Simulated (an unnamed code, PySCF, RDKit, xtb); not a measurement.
# Which structure has the formula GeSiH3O+?, part 2 of 2

Given the formula GeSiH3O+ (charge +1) and nothing else, which arrangement of the atoms is the most stable in the gas at 298.15 K, and what are its properties?

xtb, the unnamed code and PySCF; isolated molecules. Earlier steps stand in the parts before.

### 12 The ranking

Energies in kcal/mol from c558a; G adds the thermal terms to the CCSD(T)/def2-TZVPP energy. The columns left of the relaxed level are at the tight-binding geometries.

```
label            SMILES     spin  GFN2-xTB  HF/STO-3G  r2SCAN-D4/def2-SVP  B3LYP/6-31G*  HF/def2-TZVPP  MP2/def2-TZVPP  CCSD(T)/def2-TZVPP     G  share at equilibrium     T1
c558a   [SiH3][O+]=[Ge]  singlet       0.0        0.0                 0.0           0.0            0.0             0.0                 0.0   0.0               100.0 %  0.018
c289a   [SiH2+][O][GeH]  singlet      10.4       68.4                29.5          29.2           29.3            31.7                30.5  27.9               < 0.1 %  0.016
c475a  [OH][SiH][GeH] ‡  singlet      37.0       80.2                41.0          40.4           42.8            43.9                40.6  38.3               < 0.1 %  0.015
```

‡ marks the bonded skeleton alone, with all bonds drawn single: no Lewis structure was assigned that passes a check against the bond lengths.

Lowest found: c558a, `[SiH3][O+]=[Ge]`, a singlet of point group C3v. Bond lengths: Ge1–O2 1.691 Å, O2–Si3 1.758 Å, Si3–H4 1.474 Å, Si3–H5 1.474 Å, Si3–H6 1.474 Å. Angles: Ge1–O2–Si3 179.8°, O2–Si3–H4 104.5°, O2–Si3–H5 104.5°, O2–Si3–H6 104.5°, H4–Si3–H5 114.0°, H4–Si3–H6 114.0°, H5–Si3–H6 114.0°.

```xyz
6

Ge   -3.2618   -1.4805    1.9646
O    -1.7066   -2.1333    2.0855
Si   -0.0883   -2.8099    2.2071
H    -0.2904   -4.2669    2.1122
H     0.6397   -2.2304    1.0639
H     0.4022   -2.3573    3.5213
```

### 13 Density, orbitals and dipole (PBE0/def2-TZVPD)

File input.yaml:

```yaml
crystal:
  periodic: [false, false, false]
  atoms:
    - symbol: Ge
      position_ang: [-3.261809, -1.480457, 1.964559]
    - symbol: O
      position_ang: [-1.706592, -2.133323, 2.085476]
    - symbol: Si
      position_ang: [-0.088269, -2.809932, 2.207056]
    - symbol: H
      position_ang: [-0.290356, -4.266879, 2.112249]
    - symbol: H
      position_ang: [0.639706, -2.230443, 1.063886]
    - symbol: H
      position_ang: [0.402183, -2.357298, 3.521250]
basis:
  gaussian: {orbitals: def2-TZVPD}
total_charge: 1
hamiltonian: {xc: {name: PBE0}}
output: {forces: true, orbitals: {seedname: orbitals}}
```

Launch:

```bash
$ dft run input.yaml --threads 1 --pin off --max-ram 2610MiB --events-out events.jsonl --progress --plain --runs-dir runs
```

The program printed (excerpt; [...] marks lines left out):

```text
Warning: RAYON_NUM_THREADS=1 ignored (pool sized by the plan → 1); use --threads N
Functional definition: PBE0
  name "PBE0"
[...]
1059 factors; their error is unknown
[...]
mean field -66473.93331170 eV, -2442.8719915547 hartree, gradient 2.6e-5 eV, S^2 0.000000; 0 other end points of the search recorded, 0 dependent functions left out
[...]
reference -66473.93334378 eV, -2442.8719927337 hartree; 28, 28 occupied and 136, 136 virtual orbitals, 1059 factors
[...]
Atom 1 at    -1.706592    -2.133323     2.085476 Å, force    -0.279716     0.119170    -0.024493 eV/Å
Atom 2 at    -0.088269    -2.809932     2.207056 Å, force    -0.484407     0.202351    -0.035930 eV/Å
Atom 3 at    -0.290356    -4.266879     2.112249 Å, force    -0.014149     0.006494    -0.000994 eV/Å
Atom 4 at     0.639706    -2.230443     1.063886 Å, force    -0.014428     0.005586    -0.000498 eV/Å
Atom 5 at     0.402183    -2.357298     3.521250 Å, force    -0.014450     0.005716    -0.001601 eV/Å
Dipole moment:    -0.369185     0.155149    -0.028967 e Å
```

Run time: 15 s. Hardware: 1 thread of AMD EPYC (Zen 3), shared host; peak memory 0.35 GiB.

### 14 Frequencies after a tight-binding relaxation (GFN2-xTB)

File start.xyz:

```xyz
6
c558a
Ge    -3.261809    -1.480457     1.964559
O     -1.706592    -2.133323     2.085476
Si    -0.088269    -2.809932     2.207056
H     -0.290356    -4.266879     2.112249
H      0.639706    -2.230443     1.063886
H      0.402183    -2.357298     3.521250
```

Launch:

```bash
$ xtb start.xyz --gfn 2 --ohess tight --chrg 1
```

The program printed (excerpt; [...] marks lines left out):

```text
[...]
         ::                     SUMMARY                     ::
         :::::::::::::::::::::::::::::::::::::::::::::::::::::
         :: total energy              -8.928381468387 Eh    ::
         :: gradient norm              0.000191397130 Eh/a0 ::
         :: HOMO-LUMO gap              3.000431130031 eV    ::
         ::.................................................::
         :: SCC energy                -8.972702877149 Eh    ::
         :: -> isotropic ES            0.096715757253 Eh    ::
         :: -> anisotropic ES         -0.009132308559 Eh    ::
         :: -> anisotropic XC         -0.009509019900 Eh    ::
         :: -> dispersion             -0.002732600224 Eh    ::
         :: repulsion energy           0.044321408763 Eh    ::
         :: add. restraining           0.000000000000 Eh    ::
         :: total charge               1.000000000000 e     ::
         :::::::::::::::::::::::::::::::::::::::::::::::::::::
[...]
          | TOTAL ENERGY               -8.928381468387 Eh   |
          | TOTAL ENTHALPY             -8.895735006092 Eh   |
          | TOTAL FREE ENERGY          -8.929670393051 Eh   |
          | GRADIENT NORM               0.000191416502 Eh/α |
[...]
```

### 15 Electronic excitations (TD-CAM-B3LYP/def2-SVPD)

An in-house driver calls PySCF's response routines at TD-CAM-B3LYP/def2-SVPD; it has no typed input.

The program printed:

```text
coarse grid: 26424 points
cycle   1  E = -2442.8540113413  dE = -3.564e-01  |g| = 8.282e-01  |ddm| = 2.712e+00
cycle   2  E = -2442.3705882259  dE =  4.834e-01  |g| = 1.776e+00  |ddm| = 2.457e+00
cycle   3  E = -2442.9874751937  dE = -6.169e-01  |g| = 1.576e-01  |ddm| = 1.392e+00
cycle   4  E = -2442.9916302738  dE = -4.155e-03  |g| = 6.174e-02  |ddm| = 2.595e-01
cycle   5  E = -2442.9920881425  dE = -4.579e-04  |g| = 7.749e-03  |ddm| = 7.041e-02
cycle   6  E = -2442.9921064347  dE = -1.829e-05  |g| = 1.506e-03  |ddm| = 1.783e-02
cycle   7  E = -2442.9921070521  dE = -6.174e-07  |g| = 3.212e-04  |ddm| = 3.801e-03
final grid: 52288 points
cycle   8  E = -2442.9921025006  dE = -1.348e-09  |g| = 4.438e-04  |ddm| = 1.371e-03
cycle   9  E = -2442.9921024142  dE =  8.643e-08  |g| = 8.195e-04  |ddm| = 9.165e-04
cycle  10  E = -2442.9921025402  dE = -1.260e-07  |g| = 1.345e-05  |ddm| = 5.860e-04
cycle  11  E = -2442.9921025403  dE = -1.000e-10  |g| = 5.889e-06  |ddm| = 3.847e-05
converged SCF energy = -2442.9921025403

Static polarisability (au): isotropic 50.179, principal 42.440 42.441 65.656

Singlet excitations
state   eV       nm        f      main configurations
  1   5.2118    237.9   0.00000   H-1->L+1 0.34, H->L 0.34, H-1->L 0.08
  2   5.3276    232.7   0.00129   H->L 0.23, H-1->L+1 0.23, H-1->L 0.21
  3   5.3276    232.7   0.00128   H->L+1 0.23, H-1->L 0.23, H->L 0.21
  4   5.9314    209.0   0.14432   H->L+1 0.40, H-1->L 0.40, H->L 0.10
  5   6.7289    184.3   0.09378   H-2->L 0.92
  6   6.7289    184.3   0.09386   H-2->L+1 0.92
  7   7.0856    175.0   0.00000   H-3->L+1 0.32, H-4->L 0.32, H-3->L 0.10
  8   7.1909    172.4   0.00090   H-3->L 0.38, H-4->L+1 0.38

Triplet excitations (Tamm-Dancoff, eV): 4.8314 4.9448 4.9450
```

The roots found:

```
excited state  energy (eV)  strength
            1        5.212    0.0000
            2        5.328    0.0013
            3        5.328    0.0013
            4        5.931    0.1443
            5        6.729    0.0938
            6        6.729    0.0939
            7        7.086    0.0000
            8        7.191    0.0009
```

### 16 NMR shieldings (GIAO PBE0/pcSseg-1)

An in-house driver calls PySCF's response routines at GIAO PBE0/pcSseg-1; it has no typed input.

The program printed:

```text
coarse grid: 26424 points
cycle   1  E = -2442.4151780742  dE = -3.346e-01  |g| = 1.156e+00  |ddm| = 2.299e+00
cycle   2  E = -2440.7642424806  dE =  1.651e+00  |g| = 2.891e+00  |ddm| = 2.199e+00
cycle   3  E = -2442.5315731811  dE = -1.767e+00  |g| = 5.300e-01  |ddm| = 1.780e+00
cycle   4  E = -2442.5852848397  dE = -5.371e-02  |g| = 1.316e-01  |ddm| = 3.881e-01
cycle   5  E = -2442.5870337688  dE = -1.749e-03  |g| = 3.108e-02  |ddm| = 9.939e-02
cycle   6  E = -2442.5872848160  dE = -2.510e-04  |g| = 8.234e-03  |ddm| = 3.397e-02
cycle   7  E = -2442.5872978111  dE = -1.300e-05  |g| = 1.206e-03  |ddm| = 5.144e-03
cycle   8  E = -2442.5872980982  dE = -2.871e-07  |g| = 6.822e-05  |ddm| = 7.296e-04
final grid: 52288 points
cycle   9  E = -2442.5873140467  dE = -7.622e-09  |g| = 8.975e-05  |ddm| = 3.599e-04
cycle  10  E = -2442.5873140425  dE =  4.211e-09  |g| = 1.729e-04  |ddm| = 1.574e-04
cycle  11  E = -2442.5873140481  dE = -5.589e-09  |g| = 3.067e-05  |ddm| = 9.992e-05
cycle  12  E = -2442.5873140482  dE = -1.191e-10  |g| = 1.969e-06  |ddm| = 1.556e-05
converged SCF energy = -2442.5873140482

GIAO shielding tensors (ppm)
atom      isotropic    diamagn.    paramagn.     s11        s22        s33       span
  0 Ge    1505.987    2753.512   -1247.525    914.516    914.558   2688.886   1774.371
  1 O       28.483     405.173    -376.689   -161.785   -161.756    408.991    570.776
  2 Si     339.469     876.829    -537.360    294.941    295.036    428.431    133.490
  3 H       25.768      25.338       0.430     22.564     24.591     30.147      7.583
  4 H       25.766      29.594      -3.828     22.563     24.593     30.142      7.579
  5 H       25.767      26.552      -0.784     22.564     24.591     30.147      7.583
```

Isotropic shieldings, averaged over atoms that the bond graph makes equivalent (absolute, not shifts):

```
     atoms  shielding (ppm)
       Ge1           1506.0
        O2             28.5
       Si3            339.5
H4, H5, H6            25.77
```

### 17 One electron fewer at the same geometry (PBE0/def2-TZVPD)

File input.yaml:

```yaml
basis:
  gaussian:
    orbitals: def2-TZVPD
crystal:
  periodic: [false, false, false]
  atoms:
    - {symbol: Ge, position_ang: [-3.261809, -1.480457, 1.964559]}
    - {symbol: O, position_ang: [-1.706592, -2.133323, 2.085476]}
    - {symbol: Si, position_ang: [-0.088269, -2.809932, 2.207056]}
    - {symbol: H, position_ang: [-0.290356, -4.266879, 2.112249]}
    - {symbol: H, position_ang: [0.639706, -2.230443, 1.063886]}
    - {symbol: H, position_ang: [0.402183, -2.357298, 3.521250]}
total_charge: 2
magnetization:
  spin_polarized: true
  initial_magnetization: 1
hamiltonian:
  xc: {name: PBE0}
```

Launch:

```bash
$ dft run input.yaml --threads 1 --pin off --max-ram 2610MiB --events-out events.jsonl --progress --plain --runs-dir runs
```

The program printed (excerpt; [...] marks lines left out):

```text
Warning: RAYON_NUM_THREADS=1 ignored (pool sized by the plan → 1); use --threads N
[... 2 set-up lines as earlier in the session ...]
[...]
1059 factors; their error is unknown
[...]
mean field -66457.53191234 eV, -2442.2692512454 hartree, gradient 5.2e-6 eV, S^2 0.760179; 10 other end points of the search recorded, 0 dependent functions left out
reference -66457.53194233 eV, -2442.2692523474 hartree; 28, 27 occupied and 136, 137 virtual orbitals, 1059 factors
Total energy: -66457.53194233 eV, -2442.2692523474 hartree
```

It took 2.7 min on 1 thread of AMD EPYC (Zen 3), shared host; peak memory 0.67 GiB.

Difference from the parent: 16.40 eV.

### 18 One electron more at the same geometry (PBE0/def2-TZVPD)

Changes to input.yaml since step 17:

```diff
@@ -1,4 +1 @@
-basis:
-  gaussian:
-    orbitals: def2-TZVPD
 crystal:
@@ -12,7 +9,6 @@
     - {symbol: H, position_ang: [0.402183, -2.357298, 3.521250]}
-total_charge: 2
-magnetization:
-  spin_polarized: true
-  initial_magnetization: 1
-hamiltonian:
-  xc: {name: PBE0}
+basis:
+  gaussian: {orbitals: def2-TZVPD}
+magnetization: {spin_polarized: true, initial_magnetization: 1}
+hamiltonian: {xc: pbe0}
+scf: {lower_state_search: "off"}
```

Launch:

```bash
$ dft run input.yaml --threads 1 --pin off --max-ram 2610MiB --events-out events.jsonl --progress --plain --runs-dir runs
```

The program printed (excerpt; [...] marks lines left out):

```text
Warning: RAYON_NUM_THREADS=1 ignored (pool sized by the plan → 1); use --threads N
[... 2 set-up lines as earlier in the session ...]
[...]
1059 factors; their error is unknown
[...]
mean field -66480.14468276 eV, -2443.1002552310 hartree, gradient 3.2e-6 eV, S^2 0.754446; 0 other end points of the search recorded, 0 dependent functions left out
reference -66480.14471674 eV, -2443.1002564798 hartree; 29, 28 occupied and 135, 136 virtual orbitals, 1059 factors
Total energy: -66480.14471674 eV, -2443.1002564798 hartree
Checks for a lower state left out: stability, starts, cluster_reference, orbital_swaps, neighbouring_geometries, increment
```

Wall time 2.7 min (1 thread of AMD EPYC (Zen 3), shared host); peak memory 0.68 GiB.

Parent less the species with the added electron: 6.21 eV.

### 19 The triplet at the same geometry (PBE0/def2-TZVPD)

Changes to input.yaml since step 18:

```diff
@@ -11,4 +11,4 @@
   gaussian: {orbitals: def2-TZVPD}
-magnetization: {spin_polarized: true, initial_magnetization: 1}
-hamiltonian: {xc: pbe0}
-scf: {lower_state_search: "off"}
+total_charge: 1
+magnetization: {spin_polarized: true, initial_magnetization: 2}
+hamiltonian: {xc: {name: PBE0}}
```

Launch:

```bash
$ dft run input.yaml --threads 1 --pin off --max-ram 2610MiB --events-out events.jsonl --progress --plain --runs-dir runs
```

The program printed (excerpt; [...] marks lines left out):

```text
Warning: RAYON_NUM_THREADS=1 ignored (pool sized by the plan → 1); use --threads N
[... 2 set-up lines as earlier in the session ...]
[...]
1059 factors; their error is unknown
[...]
mean field -66469.19230891 eV, -2442.6977629157 hartree, gradient 9.6e-6 eV, S^2 2.007556; 6 other end points of the search recorded, 0 dependent functions left out
reference -66469.19233920 eV, -2442.6977640288 hartree; 29, 27 occupied and 135, 137 virtual orbitals, 1059 factors
Total energy: -66469.19233920 eV, -2442.6977640288 hartree
```

Run time: 3.5 min. Hardware: 1 thread of AMD EPYC (Zen 3), shared host; peak memory 0.68 GiB.

It lies 4.74 eV above the singlet.

### 20 Stability of the closed-shell solution (PBE0/def2-SVP)

File calc.py:

```python
# [SiH3][O+]=[Ge]
from pyscf import gto, dft

mol = gto.M(
    atom='''
Ge      -3.261809      -1.480457       1.964559
O       -1.706592      -2.133323       2.085476
Si      -0.088269      -2.809932       2.207056
H       -0.290356      -4.266879       2.112249
H        0.639706      -2.230443       1.063886
H        0.402183      -2.357298       3.521250
''',
    max_memory=1860,
    verbose=3,
    charge=1,
    basis='def2-svp',
)

ks = dft.RKS(mol, xc='pbe0')
ks = ks.density_fit(auxbasis='def2-universal-jkfit')
ks.grids.level = 3
ks.max_cycle = 100
ks.kernel()
if not ks.converged:
    ks = ks.newton().run(ks.mo_coeff, ks.mo_occ)

energy = ks.e_tot
print('E(%s) = %.9f' % ('PBE0', energy))
mo_i, mo_e, stable_i, stable_e = ks.stability(internal=True, external=True, return_status=True)
print('stable: internal', stable_i, 'external', stable_e)
```

Launch:

```bash
$ OMP_NUM_THREADS=1 python calc.py
```

The program printed:

```text
converged SCF energy = -2442.41304198846
E(PBE0) = -2442.413041988
<class 'pyscf.df.df_jk.DFRKS'> wavefunction is stable in the internal stability analysis
<class 'pyscf.df.df_jk.DFRKS'> wavefunction is stable in the real -> complex stability analysis
<class 'pyscf.df.df_jk.DFRKS'> wavefunction is stable in the RHF/RKS -> UHF/UKS stability analysis
stable: internal True external True
```

### 21 Results

What follows sums up all 2 parts.

| quantity | value |
| --- | --- |
| lowest structure found | [SiH3][O+]=[Ge], singlet, C3v |
| next finalist | [SiH2+][O][GeH], singlet, 27.9 kcal/mol higher in G |
| share at equilibrium, among the finalists | 100.0 % |
| funnel | 43 starts, 27 minima at GFN2-xTB, 8 screening runs, 3 rescued, 3 relaxed, 3 ranked |
| harmonic wavenumbers, lowest and highest (B3LYP/6-31G*) | 127 and 2350 cm⁻¹ |
| rotational constants, same geometry | 2.737, 0.06158 cm⁻¹ |
| HOMO energy (PBE0/def2-TZVPD) | -14.08 eV |
| LUMO energy (PBE0/def2-TZVPD) | -8.30 eV |
| HOMO–LUMO gap (PBE0/def2-TZVPD) | 5.78 eV |
| lowest excitation (TD-CAM-B3LYP/def2-SVPD) | 5.21 eV (f = 0.000) |
| lowest triplet excitation, same level, Tamm-Dancoff | 4.83 eV |
| vertical ionisation energy | 16.40 eV |
| vertical recombination energy (electron added) | 6.21 eV |
| vertical triplet less singlet | +4.74 eV |

`[SiH3][O+]=[Ge]` comes out lowest. The margin of 27.9 kcal/mol over the next finalist is beyond the usual error of the last level; it says nothing of structures that weren't ranked. GFN2-xTB, HF/STO-3G, r2SCAN-D4/def2-SVP, B3LYP/6-31G*, HF/def2-TZVPP and MP2/def2-TZVPP already put its bonding pattern lowest among the structures in one piece. Lowest found is not proven lowest: the search is finite, and each finalist counts with one conformer. Patterns outside the rules of the enumeration were met only by chance.
